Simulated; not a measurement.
# C13O slab: levels of theory

Aim: for C13O slab, compare levels of theory.

Method: DFT r2SCAN+rVV10, scalar-relativistic, plane waves, PAW, and further levels as typed in the inputs.

### Step 1. Starting point

The structure is triclinic, space group P1 (No. 1). The conventional cell has a = 4.261 Å, b = 4.261 Å, c = 21.350 Å, α = 90.00°, β = 90.00°, γ = 120.00°. Around C (site symmetry 1) lie 3 C at 1.42 Å. Only part of the 14 independent sites is listed.

As a file:

```xyz
14
Lattice="3.6900 2.1304 0.0000 -3.6900 2.1304 0.0000 0.0000 0.0000 21.3500" Properties=species:S:1:pos:R:3 pbc="T T T"
C     0.0000    0.0000   12.3500
C     0.0000    1.4203   12.3500
C     0.0000    0.0000    9.0000
C     1.2300    0.7101    9.0000
C    -1.2300    2.1304   12.3500
C    -1.2300    3.5507   12.3500
C    -1.2300    2.1304    9.0000
C     0.0000    2.8406    9.0000
C     1.2300    2.1304   12.3500
C     1.2300    3.5507   12.3500
C     1.2300    2.1304    9.0000
C     2.4600    2.8406    9.0000
C     0.7100    0.7901   15.5300
O     1.8000    0.7101   15.5000
```

### Step 2. Relaxing the atoms: C13O slab, no spin

File input.yaml:

```yaml
crystal:
  lattice:
    - [3.69, 2.1304224933, 0.0]
    - [-3.69, 2.1304224933, 0.0]
    - [0.0, 0.0, 21.35]
  atoms:
    - { symbol: C, position: [0.0, 0.0, 0.5784543326] }
    - { symbol: C, position: [0.3333333333, 0.3333333333, 0.5784543326] }
    - { symbol: C, position: [0.0, 0.0, 0.4215456674] }
    - { symbol: C, position: [0.3333333333, 0.0, 0.4215456674] }
    - { symbol: C, position: [0.3333333333, 0.6666666667, 0.5784543326] }
    - { symbol: C, position: [0.6666666667, 1.0, 0.5784543326] }
    - { symbol: C, position: [0.3333333333, 0.6666666667, 0.4215456674] }
    - { symbol: C, position: [0.6666666667, 0.6666666667, 0.4215456674] }
    - { symbol: C, position: [0.6666666667, 0.3333333333, 0.5784543326] }
    - { symbol: C, position: [1.0, 0.6666666667, 0.5784543326] }
    - { symbol: C, position: [0.6666666667, 0.3333333333, 0.4215456674] }
    - { symbol: C, position: [1.0, 0.3333333333, 0.4215456674] }
    - { symbol: C, position: [0.2816482473, 0.0892363232, 0.7274004684] }
    - { symbol: O, position: [0.4105691057, -0.0772357724, 0.7259953162] }
scf:
  occupations: { method: gaussian, width: 0.05 }
output:
  forces: true
hamiltonian:
  xc: r2scan
  dispersion: rvv10
kpoints:
  mp_grid: { grid: [6, 6, 1] }
efield:
  axis: 3
  dipole_correction: true
relax:
  f_tol: 0.004
  max_steps: 50
  constraints: [{ sites: [0, 1, 2, 3, 4, 5, 6, 7, 8, 9, 10, 11] }]
```

Started as:

```sh
$ dft run input.yaml --threads 8 --pin off --max-ram 12288MiB --backend cpu --events-out ev --progress --plain --runs-dir out
```

The program printed:

```text
Warning: RAYON_NUM_THREADS=8 ignored (pool sized by the plan → 8); use --threads N
Engine: dft, aarch64-unknown-linux-gnu
Pseudopotentials: kind: paw
Pseudopotential: C, paw, valence charge 4, recommended cutoff 500 eV (meta_gga), C.paw
Pseudopotential: O, paw, valence charge 6, recommended cutoff 500 eV (meta_gga), O.paw
Functional definition: r2SCAN+rVV10
  parameter k0 = 0.174
  parameter k1 = 0.065
  parameter a1 = 4.9479
  exchange = r2scan_x(k0 = k0, k1 = k1, a1 = a1)
  correlation = r2scan_c + rvv10(11.95, 0.0093)
Crystal: 14 atoms, lattice volume = 335.676 Å³
Basis set: ecut = 500 eV, 8531 PW (Γ), exchange–correlation on 144×144×720 points (64 copies of the dense FFT grid, shifted against one another)
Bands: 43, of which v1, the nominal top of the filled ones, is band 29 counted from 1 (28 counted from 0)
Symmetry: 1 space group operations
Space group: P1 (ITA 1), of the structure as read, at distance tolerance 6.9e-5 Å
k-points: 20 of 36 (time reversal used)
Non-local potential: C, projectors of the file, l = 0: 2, l = 1: 2, l = 2: 1
Non-local potential: O, projectors of the file, l = 0: 2, l = 1: 2, l = 2: 1
PAW form: soft (Blöchl's): semilocal exchange-correlation on the pseudo side does not see the compensation charge
rVV10 density: all electrons in the spheres
PAW frozen core: C, regenerated for the run's functional (the file was generated under x = pbe(κ = 0.804, μ = 0.2195149727645171), c = pbe(β = 0.06672455060314922))
PAW frozen core: O, regenerated for the run's functional (the file was generated under x = pbe(κ = 0.804, μ = 0.2195149727645171), c = pbe(β = 0.06672455060314922))
PAW one-centre angular grid: C, 302 points (default); XC on 239 of its mesh's 2573 points in the sphere
PAW one-centre angular grid: O, 302 points (default); XC on 160 Gauss nodes
Initial density: superposition of atomic densities (neutral atoms: chi_scale 0, normalization atom), corrected by the library's trained network
Initial wavefunctions: pseudopotential atomic-orbital guess
Functional: x = r2scan, c = r2scan + rvv10(b = 11.95, C = 0.0093); τ floored in thin density (d = 2e-4 eV/Å³)
SCF iter   1: F=—  HF=-3835.083115 eV  |F-HF|=—  |Δ(HF+E_count)|=         —  Δρ=5.25e-3  dr2=9.51e-2  dr2_τ=2.84e0  ethr=1.77e-3  p=-0.072 e·Å  D=-3.87e-2 V/Å  ΔV_dip=0.83 eV  dr2_dipole=2.37e-2  V_vac-E_F(+/−)=5.22/4.39 eV  ⟨swp⟩=14.3  Hψ=6068  notcnv=0  defer=52
efield: sawtooth ramp at fractional position 0.0245 (placed from the atoms, in the widest stretch of the axis that holds none; the zero of the levels goes with the place), width 0.1000; the density the first Hamiltonian is built on has a dipole p = -0.072 e·Å; the dipole correction subtracts the counter field D = -3.87e-2 V/Å, which shifts the + side's vacuum level by +0.83 eV against the − side's; the planar-averaged density in the ramp window peaks in size at 1.0e-4 e/Å³
preconditioner: auto → LDOS  [insulator: Δε(μ)=0.093 eV  Ē_g=14.890 eV  σ=0.050 eV  W_gap=0.81  n_scr=54 (ndim 8)  ℏωp=15.2 eV  f_vac=0.568  D(μ)=0.96/eV (n_scr^D=4)  ε∞_Penn≈2.0  β→1.0]
SCF iter   2: F=—  HF=-3835.329870 eV  |F-HF|=—  |Δ(HF+E_count)|=   2.47e-1  Δρ=2.33e-3  dr2=1.09e-1  dr2_τ=2.42e-3  ethr=1.64e-4  p=0.027 e·Å  D=1.43e-2 V/Å  ΔV_dip=-0.31 eV  dr2_dipole=2.96e-2  V_vac-E_F(+/−)=4.01/4.32 eV  ⟨swp⟩=3.1  Hψ=1788  notcnv=0  defer=172
preconditioner: auto → Resta (q_TF=auto, 2.036 Å⁻¹)  ε∞=2.1  [insulator: Δε(μ)=0.159 eV  Ē_g=14.800 eV  σ=0.050 eV  W_gap=0.98  n_scr=54 (ndim 8)  ℏωp=15.2 eV  f_vac=0.569  D(μ)=0.16/eV (n_scr^D=0)  ε∞_Penn≈2.1  vacuum switching on, ρ_ref=1.6e-2 e/Å³  β→0.5]
SCF iter   3: F=—  HF=-3835.315827 eV  |F-HF|=—  |Δ(HF+E_count)|=   1.40e-2  Δρ=2.03e-3  dr2=5.39e-2  dr2_τ=7.86e-4  ethr=1.64e-4  p=-0.030 e·Å  D=-1.62e-2 V/Å  ΔV_dip=0.35 eV  dr2_dipole=1.51e-2  V_vac-E_F(+/−)=4.61/4.26 eV  ⟨swp⟩=2.6  Hψ=1275  notcnv=0  defer=168
SCF iter   4: F=—  HF=-3835.312201 eV  |F-HF|=—  |Δ(HF+E_count)|=   3.63e-3  Δρ=9.84e-4  dr2=1.65e-3  dr2_τ=2.96e-4  ethr=9.29e-5  p=-0.014 e·Å  D=-7.48e-3 V/Å  ΔV_dip=0.16 eV  dr2_dipole=5.29e-5  V_vac-E_F(+/−)=4.49/4.33 eV  ⟨swp⟩=1.3  Hψ=776  notcnv=0  defer=168
SCF iter   5: F=—  HF=-3835.312544 eV  |F-HF|=—  |Δ(HF+E_count)|=   3.43e-4  Δρ=3.98e-4  dr2=2.49e-4  dr2_τ=4.30e-5  ethr=2.84e-6  p=-0.012 e·Å  D=-6.30e-3 V/Å  ΔV_dip=0.13 eV  dr2_dipole=1.20e-5  V_vac-E_F(+/−)=4.46/4.33 eV  ⟨swp⟩=2.4  Hψ=1139  notcnv=0  defer=168
SCF iter   6: F=—  HF=-3835.312790 eV  |F-HF|=—  |Δ(HF+E_count)|=   2.46e-4  Δρ=1.50e-4  dr2=4.43e-5  dr2_τ=4.23e-6  ethr=4.29e-7  p=-0.011 e·Å  D=-5.87e-3 V/Å  ΔV_dip=0.13 eV  dr2_dipole=3.21e-6  V_vac-E_F(+/−)=4.45/4.32 eV  ⟨swp⟩=2.5  Hψ=1263  notcnv=0  defer=168
SCF iter   7: F=—  HF=-3835.312830 eV  |F-HF|=—  |Δ(HF+E_count)|=   3.99e-5  Δρ=5.24e-5  dr2=9.54e-6  dr2_τ=4.98e-7  ethr=7.64e-8  p=-0.011 e·Å  D=-5.76e-3 V/Å  ΔV_dip=0.12 eV  dr2_dipole=1.51e-6  V_vac-E_F(+/−)=4.45/4.32 eV  ⟨swp⟩=2.0  Hψ=1043  notcnv=0  defer=168
SCF iter   8: F=—  HF=-3835.312838 eV  |F-HF|=—  |Δ(HF+E_count)|=   7.48e-6  Δρ=1.67e-5  dr2=9.50e-7  dr2_τ=1.28e-7  ethr=1.64e-8  p=-0.011 e·Å  D=-5.80e-3 V/Å  ΔV_dip=0.12 eV  dr2_dipole=4.70e-8  V_vac-E_F(+/−)=4.45/4.32 eV  ⟨swp⟩=2.5  Hψ=1223  notcnv=0  defer=168
SCF iter   9: F=-3835.312838 eV  HF=-3835.312838 eV  |F-HF|=3.18e-7  |Δ(HF+E_count)|=   6.87e-7  Δρ=5.62e-6  dr2=3.96e-7  dr2_τ=7.86e-9  ethr=6.90e-10  p=-0.011 e·Å  D=-5.81e-3 V/Å  ΔV_dip=0.12 eV  dr2_dipole=7.37e-8  V_vac-E_F(+/−)=4.45/4.32 eV  ⟨swp⟩=4.7  Hψ=2750  notcnv=0
SCF 1 converged in 9 iterations: F = -3835.312838 eV  dr2 = 3.96e-7
relax step   1: F+E_penalty+E_count = -3835.31283817 eV  Δ(F+E_penalty+E_count) = +0.000e0 eV  max|allowed force component| = 4.559e0 eV/Å  Δτ_max = 0.0000 Å  (9 SCF iters, dr2 threshold 4.00e-7 eV, accepted)
[... from here on, the SCF cycles and remarks between the steps are left out, and one step in 2 is shown ...]
relax step   2: F+E_penalty+E_count = -3835.31009281 eV  Δ(F+E_penalty+E_count) = +2.745e-3 eV  max|allowed force component| = 3.784e0 eV/Å  Δτ_max = 0.1950 Å  (6 SCF iters, dr2 threshold 1.00e-4 eV, rejected (line search))
relax step   4: F+E_penalty+E_count = -3835.38724449 eV  Δ(F+E_penalty+E_count) = -1.218e-3 eV  max|allowed force component| = 2.510e-1 eV/Å  Δτ_max = 0.0607 Å  (6 SCF iters, dr2 threshold 2.20e-5 eV, accepted)
relax step   6: F+E_penalty+E_count = -3835.38828857 eV  Δ(F+E_penalty+E_count) = -1.532e-6 eV  max|allowed force component| = 5.106e-3 eV/Å  Δτ_max = 0.0000 Å  (4 SCF iters, accepted)
relax step   8: F+E_penalty+E_count = -3835.38879932 eV  Δ(F+E_penalty+E_count) = -2.158e-4 eV  max|allowed force component| = 4.694e-2 eV/Å  Δτ_max = 0.0285 Å  (6 SCF iters, dr2 threshold 2.32e-5 eV, accepted)
relax step  10: F+E_penalty+E_count = -3835.38941812 eV  Δ(F+E_penalty+E_count) = -3.493e-4 eV  max|allowed force component| = 8.230e-2 eV/Å  Δτ_max = 0.0415 Å  (7 SCF iters, dr2 threshold 6.93e-7 eV, accepted)
relax step  12: F+E_penalty+E_count = -3835.38982497 eV  Δ(F+E_penalty+E_count) = -4.069e-4 eV  max|allowed force component| = 1.045e-1 eV/Å  Δτ_max = 0.0543 Å  (8 SCF iters, dr2 threshold 1.00e-7 eV, accepted)
relax step  14: F+E_penalty+E_count = -3835.32113197 eV  Δ(F+E_penalty+E_count) = +6.906e-2 eV  max|allowed force component| = 3.566e0 eV/Å  Δτ_max = 0.1442 Å  (7 SCF iters, dr2 threshold 8.82e-7 eV, rejected (line search))
relax step  16: F+E_penalty+E_count = -3835.38945416 eV  Δ(F+E_penalty+E_count) = +1.245e-3 eV  max|allowed force component| = 5.640e-1 eV/Å  Δτ_max = 0.0732 Å  (7 SCF iters, dr2 threshold 2.36e-8 eV, rejected (line search))
relax step  18: F+E_penalty+E_count = -3835.39112389 eV  Δ(F+E_penalty+E_count) = -2.176e-4 eV  max|allowed force component| = 3.127e-2 eV/Å  Δτ_max = 0.0365 Å  (7 SCF iters, accepted)
relax step  20: F+E_penalty+E_count = -3835.39180685 eV  Δ(F+E_penalty+E_count) = -3.606e-4 eV  max|allowed force component| = 2.312e-1 eV/Å  Δτ_max = 0.0823 Å  (6 SCF iters, dr2 threshold 9.58e-6 eV, accepted)
relax step  22: F+E_penalty+E_count = -3835.39180907 eV  Δ(F+E_penalty+E_count) = -2.223e-6 eV  max|allowed force component| = 2.297e-1 eV/Å  Δτ_max = 0.0000 Å  (8 SCF iters, accepted)
relax step  24: F+E_penalty+E_count = -3835.39182663 eV  Δ(F+E_penalty+E_count) = +1.382e-5 eV  max|allowed force component| = 2.257e-1 eV/Å  Δτ_max = 0.0376 Å  (5 SCF iters, dr2 threshold 1.00e-4 eV, rejected (line search))
relax step  26: F+E_penalty+E_count = -3835.39178608 eV  Δ(F+E_penalty+E_count) = +5.774e-5 eV  max|allowed force component| = 1.990e-1 eV/Å  Δτ_max = 0.0418 Å  (5 SCF iters, dr2 threshold 1.00e-4 eV, rejected (line search))
relax step  28: F+E_penalty+E_count = -3835.39325165 eV  Δ(F+E_penalty+E_count) = -3.915e-4 eV  max|allowed force component| = 5.208e-3 eV/Å  Δτ_max = 0.0456 Å  (7 SCF iters, dr2 threshold 4.66e-8 eV, accepted)
relax step  30: F+E_penalty+E_count = -3835.39582550 eV  Δ(F+E_penalty+E_count) = -1.383e-3 eV  max|allowed force component| = 2.467e-1 eV/Å  Δτ_max = 0.1951 Å  (8 SCF iters, dr2 threshold 4.16e-7 eV, accepted)
relax step  32: F+E_penalty+E_count = -3835.39661776 eV  Δ(F+E_penalty+E_count) = -2.611e-4 eV  max|allowed force component| = 3.966e-1 eV/Å  Δτ_max = 0.0796 Å  (6 SCF iters, dr2 threshold 1.00e-4 eV, accepted)
relax step  34: F+E_penalty+E_count = -3835.38684194 eV  Δ(F+E_penalty+E_count) = +1.029e-2 eV  max|allowed force component| = 1.257e0 eV/Å  Δτ_max = 0.1953 Å  (7 SCF iters, dr2 threshold 6.49e-6 eV, rejected (line search))
relax step  36: F+E_penalty+E_count = -3835.39783480 eV  Δ(F+E_penalty+E_count) = -1.326e-4 eV  max|allowed force component| = 4.052e-3 eV/Å  Δτ_max = 0.0255 Å  (8 SCF iters, accepted)
relax step  38: F+E_penalty+E_count = -3835.39818040 eV  Δ(F+E_penalty+E_count) = -1.107e-4 eV  max|allowed force component| = 4.949e-2 eV/Å  Δτ_max = 0.0234 Å  (6 SCF iters, dr2 threshold 5.42e-6 eV, accepted)
relax step  40: F+E_penalty+E_count = -3835.39818059 eV  Δ(F+E_penalty+E_count) = -1.927e-7 eV  max|allowed force component| = 4.890e-2 eV/Å  Δτ_max = 0.0000 Å  (7 SCF iters, accepted)
relax step  42: F+E_penalty+E_count = -3835.39824028 eV  Δ(F+E_penalty+E_count) = -5.969e-5 eV  max|allowed force component| = 2.401e-2 eV/Å  Δτ_max = 0.0141 Å  (7 SCF iters, dr2 threshold 1.00e-7 eV, accepted)
relax step  44: F+E_penalty+E_count = -3835.39824679 eV  Δ(F+E_penalty+E_count) = -4.083e-8 eV  max|allowed force component| = 3.449e-3 eV/Å  Δτ_max = 0.0000 Å  (4 SCF iters, accepted)
relax step  45: F+E_penalty+E_count = -3835.39824765 eV  Δ(F+E_penalty+E_count) = -8.579e-7 eV  max|allowed force component| = 7.976e-4 eV/Å  Δτ_max = 0.0047 Å  (6 SCF iters, accepted)
rVV10 density: all electrons in the spheres
[... 2 lines left out ...]
efield: sawtooth ramp at fractional position 0.0245 (kept from the solve that this one continues, or follows in the run), width 0.1000; the density the first Hamiltonian is built on has a dipole p = -0.006 e·Å; the dipole correction subtracts the counter field D = -3.45e-3 V/Å, which shifts the + side's vacuum level by +0.07 eV against the − side's; the planar-averaged density in the ramp window peaks in size at 3.2e-8 e/Å³
[... 3 lines left out ...]
SCF 46 converged in 3 iterations: F = -3835.398248 eV  dr2 = 4.19e-10
SCF converged after 3 iterations
Free energy (F): -3835.398248 eV
Harris-Foulkes:  -3835.398248 eV  (|F-HF|=9.37e-11)
Internal energy: -3835.395200 eV  (E = F + TS)
E sigma→0 (E₀):  -3835.396724 eV
Entropy (-TS):   -0.003048 eV (-0.218 meV/atom)
Fermi energy:    -0.211260 eV
Dipole field:    D = -0.003455 V/Å  (p = -0.006409 e·Å, saw-weighted, corrected)
Work function:   Φ+ = 4.3969 eV   Φ− = 4.3231 eV
Levels:          The Fermi level and band energies are counted from a zero that moves with the ramp; work functions are not
--- Per-component energies (eV) ---
  E_band       = -593.723137
  E_kinetic    = 1342.214531
  E_local      = -27762.849968  (includes V_loc(G=0)·N_el)
  E_nonlocal   = 399.842775
  E_hartree    = 13221.671350
  E_xc         = -678.683076
  E_vxc        = -948.036212  (∫ρ·V_xc dr)
  E_paw        = -1470.621130  (= ΣΔE_a)
  E_vpaw       = -123.660529  (= ΣTr[D̂ρ^β])
  E_aug_tail   = 0.000807  (compensation charges beyond the density's cutoff)
  E_vtau       = 55.566401  (kinetic-family band-sum trace: ∫τ·v_τ [+ j·A + Jᵃ·Aᵃ] dr)
  E_efield     = 0.000011  (sawtooth field / dipole correction)
  E_vefield    = -0.142794  (∫n·V_field dr)
  E_ewald      = 11113.383501
  E_core_change = -0.353999  (= ΣΔE_core)
  E_smearing   = -0.003048  (= −TS)
  E_closure    = -0.000000  (closes the sum)
  Σ components = -3835.398248   (vs F -3835.398248, Δ=0.00e0)
--- Forces (eV/Å), atoms counted from 1 ---
  atom   1  C      0.00110080     0.00111203    -0.03714121
  atom   2  C      0.00386265     0.00953249    -0.01070102
  atom   3  C     -0.00022750     0.00007384     0.01661644
  atom   4  C      0.00062577     0.00070713    -0.00872975
  atom   5  C     -0.00126741    -0.00510735    -0.01016767
  atom   6  C     -0.01218548     0.00245383     0.01708847
  atom   7  C     -0.00013059    -0.00024550     0.01707379
  atom   8  C      0.00033059    -0.00072682    -0.00850968
  atom   9  C      0.00053610     0.00298132    -0.00402738
  atom  10  C      0.00804766    -0.01086036     0.02139907
  atom  11  C      0.00028365     0.00007474     0.01699549
  atom  12  C     -0.00093437     0.00012008    -0.00993524
  atom  13  C     -0.00078601    -0.00005809    -0.00044911
  atom  14  O      0.00074836    -0.00005602     0.00048830
  max |Σ_I F_I| component: 4.23e-6 eV/Å
--- Relaxed structure (45 steps of the walk, 35 accepted, 0 SCFs on fresh bases) ---
  F+E_penalty+E_count = -3835.39824765 eV   max|allowed force component| = 7.976e-4 eV/Å
  atoms:
    - { symbol: C, position: [0.0, 0.0, 0.5784543326] }
    - { symbol: C, position: [0.33333333330000003, 0.33333333330000003, 0.5784543326] }
    - { symbol: C, position: [0.0, 0.0, 0.4215456674] }
    - { symbol: C, position: [0.33333333330000003, 0.0, 0.4215456674] }
    - { symbol: C, position: [0.33333333330000003, 0.6666666667, 0.5784543326] }
    - { symbol: C, position: [0.6666666667, 1.0, 0.5784543326] }
    - { symbol: C, position: [0.33333333330000003, 0.6666666667, 0.4215456674] }
    - { symbol: C, position: [0.6666666667, 0.6666666667, 0.4215456674] }
    - { symbol: C, position: [0.6666666667, 0.33333333330000003, 0.5784543326] }
    - { symbol: C, position: [1.0, 0.6666666667, 0.5784543326] }
    - { symbol: C, position: [0.6666666667, 0.33333333330000003, 0.4215456674] }
    - { symbol: C, position: [1.0000000000000002, 0.3333333333, 0.4215456674] }
    - { symbol: C, position: [0.07631533164837362, 0.261052272624294, 0.7226752008920599] }
    - { symbol: O, position: [0.20919121826746007, 0.12833527546905293, 0.7487671021524361] }
```

It took 10 min on 8 threads of Arm Neoverse V2, shared host; peak memory 1.9 GiB.

Relaxation path:

```
step  energy from step 1 (eV/cell)  largest force component (eV/Å)
   1                        0.0000                          4.5592
   2                        0.0027                          3.7841
   3                       -0.0732                          0.5935
   4                       -0.0744                          0.2510
   5                       -0.0754                          0.0042
   6                       -0.0755                          0.0051
   7                       -0.0757                          0.1525
   8                       -0.0760                          0.0469
   9                       -0.0762                          0.0855
  10                       -0.0766                          0.0823
  11                       -0.0608                          1.9065
  12                       -0.0770                          0.1045
  13                       -0.0774                          0.0557
  14                       -0.0083                          3.5656
  15                       -0.0779                          0.0164
  16                       -0.0766                          0.5640
  17                       -0.0781                          0.0177
  18                       -0.0783                          0.0313
  19                       -0.0786                          0.0979
  20                       -0.0790                          0.2312
  21                       -0.0789                          0.4545
  22                       -0.0790                          0.2297
  23                       -0.0790                          0.4293
  24                       -0.0790                          0.2257
  25                       -0.0790                          0.4276
  26                       -0.0789                          0.1990
  27                       -0.0800                          0.0273
  28                       -0.0804                          0.0052
  29                       -0.0816                          0.0816
  30                       -0.0830                          0.2467
  31                       -0.0835                          0.4081
  32                       -0.0838                          0.3966
  33                       -0.0843                          0.1787
  34                       -0.0740                          1.2569
  35                       -0.0849                          0.0090
  36                       -0.0850                          0.0041
  37                       -0.0852                          0.1633
  38                       -0.0853                          0.0495
  39                       -0.0853                          0.0311
  40                       -0.0853                          0.0489
  41                       -0.0853                          0.0306
  42                       -0.0854                          0.0240
  43                       -0.0854                          0.0032
  44                       -0.0854                          0.0034
  45                       -0.0854                          0.0008
```

Step 1 is the start. Steps 2, 11, 14, 16, 21, 24, 26, 34 and more were tried and not accepted.

The cell repeats along c, and a dipole correction in the vacuum removes the field between the copies.

Atoms 1, 2, 3, 4, 5, 6, 7, 8, 9, 10, 11, 12, counted from 1, stay fixed.

(Continued in part 2 of 3.)
